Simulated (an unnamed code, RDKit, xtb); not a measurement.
# C3H10OSSi2: which of the isomers drawn lies lowest?, part 2 of 2

Which of a sample of isomers of C3H10OSSi2 is the most stable in the gas at 298.15 K, and what are its properties? The sample is small against all isomers, and the most stable one of this formula need not be in it.

xtb, the unnamed code and PySCF; isolated molecules. Earlier steps stand in the parts before.

### 9 Energies at the top level

Single points at CCSD(T)/def2-SVP + MP2/def2-TZVPP - MP2/def2-SVP on the refined geometries decide the order.

c069b, CCSD(T)/def2-SVP:

input.yaml reads:

```yaml
crystal:
  periodic: [false, false, false]
  atoms:
    - symbol: C
      position_ang: [1.892897, 2.470550, 2.472229]
    - symbol: C
      position_ang: [-0.537958, -0.454282, -0.406068]
    - symbol: C
      position_ang: [-1.503741, -1.589611, 0.045018]
    - symbol: O
      position_ang: [-0.540577, -0.440516, 2.353005]
    - symbol: S
      position_ang: [0.745997, 2.215835, 1.054687]
    - symbol: Si
      position_ang: [0.469905, 0.091028, 1.113241]
    - symbol: Si
      position_ang: [-1.920750, -1.286684, 1.880999]
    - symbol: H
      position_ang: [2.179181, 3.530962, 2.457561]
    - symbol: H
      position_ang: [2.798073, 1.855571, 2.366544]
    - symbol: H
      position_ang: [1.397298, 2.246521, 3.426691]
    - symbol: H
      position_ang: [1.800293, -0.554636, 1.297638]
    - symbol: H
      position_ang: [-1.114719, 0.423013, -0.748602]
    - symbol: H
      position_ang: [0.095825, -0.758042, -1.255259]
    - symbol: H
      position_ang: [-0.994576, -2.567302, -0.021270]
    - symbol: H
      position_ang: [-2.391955, -1.657403, -0.604570]
    - symbol: H
      position_ang: [-3.141279, -0.452594, 2.083792]
    - symbol: H
      position_ang: [-2.057832, -2.539434, 2.675368]
basis:
  gaussian: {orbitals: def2-SVP}
correlation: {method: ccsd_t, frozen_orbitals: {O: 1, H: 0, S: 5, Si: 5, C: 1}}
```

Command:

```sh
dft run input.yaml --threads 4 --pin off --max-ram 7830MiB --events-out events.jsonl --progress --plain --runs-dir runs
```

What it wrote (excerpt; [...] marks lines left out):

```text
Warning: RAYON_NUM_THREADS=4 ignored (pool sized by the plan → 4); use --threads N
Functional definition: HF
  name "HF"
[...]
1576 factors; integrals over basis functions are off by at most 1.5e-3 eV
[...]
mean field -31819.72139306 eV, -1169.3531930131 hartree, gradient 1.7e-6 eV, S^2 0.000000; 0 other end points of the search recorded, 0 dependent functions left out
19 core orbitals not correlated: weight in the atoms' cores, before any rotation towards them, 1.000 or more for the frozen orbitals, at most 0.000 for the correlated occupied ones
reference -31819.72139306 eV, -1169.3531930131 hartree; 21, 21 occupied and 120, 120 virtual orbitals, 1576 factors
second order -25.22483108 eV of doubles, -0.00000000 eV of singles
cycle   1  -26.54517806 eV  change    -1.3e0 eV  update   1.2e-1
[...]
cycle   8  -27.42362963 eV  change    3.4e-5 eV  update   5.2e-5
perturbative correction -0.82997299 eV, -0.0305009449 hartree
Total energy: -31847.97499568 eV, -1170.3914937586 hartree
```

It took 37 s on 4 threads of Arm Neoverse V1, shared host; peak memory 1.5 GiB.

### 10 c069b at MP2/def2-TZVPP

input.yaml reads:

```yaml
crystal:
  periodic: [false, false, false]
  atoms:
    - {symbol: C, position_ang: [1.892897, 2.470550, 2.472229]}
    - {symbol: C, position_ang: [-0.537958, -0.454282, -0.406068]}
    - {symbol: C, position_ang: [-1.503741, -1.589611, 0.045018]}
    - {symbol: O, position_ang: [-0.540577, -0.440516, 2.353005]}
    - {symbol: S, position_ang: [0.745997, 2.215835, 1.054687]}
    - {symbol: Si, position_ang: [0.469905, 0.091028, 1.113241]}
    - {symbol: Si, position_ang: [-1.920750, -1.286684, 1.880999]}
    - {symbol: H, position_ang: [2.179181, 3.530962, 2.457561]}
    - {symbol: H, position_ang: [2.798073, 1.855571, 2.366544]}
    - {symbol: H, position_ang: [1.397298, 2.246521, 3.426691]}
    - {symbol: H, position_ang: [1.800293, -0.554636, 1.297638]}
    - {symbol: H, position_ang: [-1.114719, 0.423013, -0.748602]}
    - {symbol: H, position_ang: [0.095825, -0.758042, -1.255259]}
    - {symbol: H, position_ang: [-0.994576, -2.567302, -0.021270]}
    - {symbol: H, position_ang: [-2.391955, -1.657403, -0.604570]}
    - {symbol: H, position_ang: [-3.141279, -0.452594, 2.083792]}
    - {symbol: H, position_ang: [-2.057832, -2.539434, 2.675368]}
basis:
  gaussian: {orbitals: def2-TZVPP}
correlation: {method: mp2, frozen_orbitals: {O: 1, H: 0, S: 5, Si: 5, C: 1}}
```

Command:

```sh
dft run input.yaml --threads 4 --pin off --max-ram 7830MiB --events-out events.jsonl --progress --plain --runs-dir runs
```

What it wrote:

```text
Warning: RAYON_NUM_THREADS=4 ignored (pool sized by the plan → 4); use --threads N
[... 2 set-up lines as earlier in the session ...]
  exchange = exact_x
  correlation = 0
2254 factors; integrals over basis functions are off by at most 1.2e-3 eV
mean field evaluation 1: about -31829.2974 eV, gradient 4.8e1 eV
mean field evaluation 2: about -31829.7556 eV, gradient 4.9e1 eV
mean field evaluation 4: about -31835.3563 eV, gradient 5.9e0 eV
mean field evaluation 8: about -31835.4750 eV, gradient 3.7e-1 eV
mean field evaluation 16: about -31835.4757 eV, gradient 2.1e-6 eV
mean field -31835.47573641 eV, -1169.9321544527 hartree, gradient 2.1e-6 eV, S^2 0.000000; 0 other end points of the search recorded, 0 dependent functions left out
19 core orbitals not correlated: weight in the atoms' cores, before any rotation towards them, 1.000 or more for the frozen orbitals, at most 0.000 for the correlated occupied ones
reference -31835.47573641 eV, -1169.9321544527 hartree; 21, 21 occupied and 350, 350 virtual orbitals, 2254 factors
second order -31.79611363 eV of doubles, -0.00000000 eV of singles
Total energy: -31867.27185004 eV, -1171.1006400763 hartree
```

Wall time 12 s (4 threads of Arm Neoverse V1, shared host); peak memory 1.5 GiB.

### 11 c610b at CCSD(T)/def2-SVP

input.yaml reads:

```yaml
crystal:
  periodic: [false, false, false]
  atoms:
    - {symbol: C, position_ang: [2.192920, -2.338852, -2.700229]}
    - {symbol: C, position_ang: [3.657253, -2.600537, -2.389261]}
    - {symbol: C, position_ang: [3.215824, -1.215888, -2.757080]}
    - {symbol: O, position_ang: [1.571001, -1.912801, 0.076055]}
    - {symbol: S, position_ang: [2.419573, 1.091344, 0.765737]}
    - {symbol: Si, position_ang: [1.697234, -0.862836, 1.344139]}
    - {symbol: Si, position_ang: [0.893075, -2.412006, -1.368356]}
    - {symbol: H, position_ang: [1.254313, 1.488917, 0.202226]}
    - {symbol: H, position_ang: [0.369814, -0.718009, 2.001678]}
    - {symbol: H, position_ang: [2.722850, -1.371437, 2.287399]}
    - {symbol: H, position_ang: [0.388669, -3.803446, -1.184327]}
    - {symbol: H, position_ang: [-0.267374, -1.527874, -1.698855]}
    - {symbol: H, position_ang: [1.851582, -2.708032, -3.676329]}
    - {symbol: H, position_ang: [4.235557, -3.175960, -3.118161]}
    - {symbol: H, position_ang: [3.937740, -2.787703, -1.347958]}
    - {symbol: H, position_ang: [3.486043, -0.830460, -3.744744]}
    - {symbol: H, position_ang: [3.200627, -0.455393, -1.969487]}
basis:
  gaussian:
    orbitals: def2-SVP
correlation:
  method: ccsd_t
  frozen_orbitals: {O: 1, H: 0, S: 5, Si: 5, C: 1}
```

Command:

```sh
dft run input.yaml --threads 4 --pin off --max-ram 7830MiB --events-out events.jsonl --progress --plain --runs-dir runs
```

What it wrote (excerpt; [...] marks lines left out):

```text
Warning: RAYON_NUM_THREADS=4 ignored (pool sized by the plan → 4); use --threads N
[... 2 set-up lines as earlier in the session ...]
[...]
1572 factors; integrals over basis functions are off by at most 1.4e-3 eV
[...]
mean field -31819.08834143 eV, -1169.3299287947 hartree, gradient 1.6e-6 eV, S^2 0.000000; 0 other end points of the search recorded, 0 dependent functions left out
19 core orbitals not correlated: weight in the atoms' cores, before any rotation towards them, 1.000 or more for the frozen orbitals, at most 0.000 for the correlated occupied ones
reference -31819.08834143 eV, -1169.3299287947 hartree; 21, 21 occupied and 120, 120 virtual orbitals, 1572 factors
second order -25.07486575 eV of doubles, -0.00000000 eV of singles
cycle   1  -26.43553081 eV  change    -1.4e0 eV  update   1.1e-1
[...]
cycle   8  -27.30956383 eV  change    2.0e-5 eV  update   3.7e-5
perturbative correction -0.80112134 eV, -0.0294406660 hartree
Total energy: -31847.19902659 eV, -1170.3629774205 hartree
```

Run time: 35 s. Hardware: 4 threads of Arm Neoverse V1, shared host; peak memory 1.5 GiB.

### 12 Putting it together

Energies in kcal/mol from c069b; G adds the thermal terms to the CCSD(T)/def2-SVP + MP2/def2-TZVPP - MP2/def2-SVP energy. The columns left of the relaxed level are at the tight-binding geometries.

| label | SMILES | spin | GFN2-xTB | HF/STO-3G | r2SCAN-D4/def2-SVP | B3LYP/def2-SVP | HF/def2-SVP | MP2/def2-SVP | CCSD(T)/def2-SVP + MP2/def2-TZVPP - MP2/def2-SVP | G | share at equilibrium | T1 |
| --- | --- | --- | --- | --- | --- | --- | --- | --- | --- | --- | --- | --- |
| c069b | CS[Si@@H]1CC[SiH2]O1 | singlet | 0.0 | 0.0 | 0.0 | 0.0 | 0.0 | 0.0 | 0.0 | 0.0 | 100.0 % | 0.011 |
| c610b | S[SiH2]O[SiH2]C1CC1 | singlet | 1.2 | 51.7 | 21.1 | 18.8 | 14.6 | 18.1 | 22.5 | 17.5 | < 0.1 % | 0.010 |
| c752a | O[Si@@H]1C[C@@H]([SiH3])CS1 | singlet | 25.2 | 23.4 | 23.8 | 26.7 | 28.9 | 23.8 | 27.1 | 25.3 | < 0.1 % | 0.011 |

Lowest found: c069b, `CS[Si@@H]1CC[SiH2]O1`, a singlet. Some bond lengths: C2–C3 1.557 Å, C1–S5 1.841 Å, C2–Si6 1.903 Å, O4–Si6 1.685 Å, S5–Si6 2.143 Å, C3–Si7 1.907 Å, O4–Si7 1.686 Å, C1–H8 1.098 Å, C1–H9 1.099 Å, C1–H10 1.099 Å, Si6–H11 1.490 Å, C2–H12 1.104 Å, C2–H13 1.102 Å, C3–H14 1.104 Å, C3–H15 1.102 Å, Si7–H16 1.492 Å. Some angles: C2–C3–Si7 107.4°, C3–C2–Si6 107.8°, C1–S5–Si6 101.3°, C2–Si6–O4 100.3°, C2–Si6–S5 109.3°, O4–Si6–S5 114.2°, Si6–O4–Si7 116.3°, C3–Si7–O4 99.8°, C2–C3–H14 110.0°, C2–C3–H15 111.9°.

```xyz
17

C     1.8929    2.4705    2.4722
C    -0.5380   -0.4543   -0.4061
C    -1.5037   -1.5896    0.0450
O    -0.5406   -0.4405    2.3530
S     0.7460    2.2158    1.0547
Si    0.4699    0.0910    1.1132
Si   -1.9207   -1.2867    1.8810
H     2.1792    3.5310    2.4576
H     2.7981    1.8556    2.3665
H     1.3973    2.2465    3.4267
H     1.8003   -0.5546    1.2976
H    -1.1147    0.4230   -0.7486
H     0.0958   -0.7580   -1.2553
H    -0.9946   -2.5673   -0.0213
H    -2.3920   -1.6574   -0.6046
H    -3.1413   -0.4526    2.0838
H    -2.0578   -2.5394    2.6754
```

### 13 What came out

This closing draws on all 2 parts.

| quantity | value |
| --- | --- |
| lowest structure found | CS[Si@@H]1CC[SiH2]O1, singlet |
| next finalist | S[SiH2]O[SiH2]C1CC1, singlet, 17.5 kcal/mol higher in G |
| share at equilibrium, among the finalists | 100.0 % |
| funnel | 47 starts, 45 minima at GFN2-xTB, 14 screening runs, 3 relaxed, 3 ranked |

In words: The search ends on `CS[Si@@H]1CC[SiH2]O1`. Among the finalists first place is clear (17.5 kcal/mol); structures outside the list aren't covered. HF/STO-3G, r2SCAN-D4/def2-SVP, B3LYP/def2-SVP, HF/def2-SVP and MP2/def2-SVP already put its bonding pattern lowest among the structures in one piece; GFN2-xTB favours the singlet C=C(C)S[SiH2]O[SiH3] (c158c, not a finalist). 8 minima inside the window were never screened. Lowest found is not proven lowest: the search is finite, and each finalist counts with one conformer. Only 14 drawn patterns were tried, so whole families of isomers are missing, and the result ranks this sample alone.
